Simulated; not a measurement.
# RaSi3 (AuCu3 type): a single-point run

The task is a single-point run on RaSi3 (AuCu3 type). The structure is shown as the input types it.

Method: DFT PBEsol, scalar-relativistic, plane waves, PAW.

1 further run of the same task is left out (it didn't finish).

## 1. Starting point

Symmetry: Pm-3m, No. 221, cubic system. Conventional cell: a = 4.546 Å, b = 4.546 Å, c = 4.546 Å, α = 90.00°, β = 90.00°, γ = 90.00°. Around Ra (site symmetry m-3m) lie 12 Si at 3.21 Å. Si (site symmetry 4/mmm) has 4 Ra at 3.21 Å and 8 Si at 3.21 Å as nearest neighbours.

Structure file:

```
Ra Si
1.0
     4.54610    0.00000    0.00000
     0.00000    4.54610    0.00000
     0.00000    0.00000    4.54610
Ra Si
1 3
Cartesian
  0.0000 0.0000 0.0000
  0.0000 2.2731 2.2731
  2.2731 2.2731 0.0000
  2.2731 0.0000 2.2731
```

## 2. Running it

Input file input.yaml:

```yaml
crystal:
  lattice:
    - [4.5461040409, 0.0, 0.0]
    - [0.0, 4.5461040409, 0.0]
    - [0.0, 0.0, 4.5461040409]
  atoms:
    - { symbol: Ra, position: [0.0, 0.0, 0.0] }
    - { symbol: Si, position: [0.0, 0.5, 0.5] }
    - { symbol: Si, position: [0.5, 0.5, 0.0] }
    - { symbol: Si, position: [0.5, 0.0, 0.5] }
basis:
  ecutwfc: 600
  ecutrho_ratio: 5
kpoints:
  mp_grid: { grid: [8, 8, 8] }
hamiltonian:
  xc: pbesol
scf:
  occupations: { method: fixed }
  max_iter: 80
output:
  forces: true
  stress: true
```

Started as:

```console
$ dft run input.yaml --threads 4 --pin off --max-ram 4096MiB --backend cpu --events-out ev --progress --plain --runs-dir out
```

Q: Will this input give a usable result? If not, why, and what should change?

This run ends as converged, with warnings (band overlap at count, metallic iterate, unresolved pair at count). Its log warns: «a fill by count may have filled part of one level: at k-index 0 the highest filled band, 10.750841 eV, and the lowest empty band, 10.750841 eV, stand 1.776e-15 eV apart ...»

The suspect setting: scf.occupations.method is fixed; scf.occupations.width is missing. What could go wrong: fixed occupations where they can't hold. It still converged here, which does not make the setting sound.

The test: set scf.occupations.method to gaussian and scf.occupations.width to 0.05.

Time and hardware: of two timed runs behind this (inputs of 4 atoms), the shorter took 2.4 s of wall time and the longer 2.6 s, on 4 threads of Arm Neoverse V1. For example: PBEsol single point, 2.4 s. The hosts were shared, and the program was a development build.
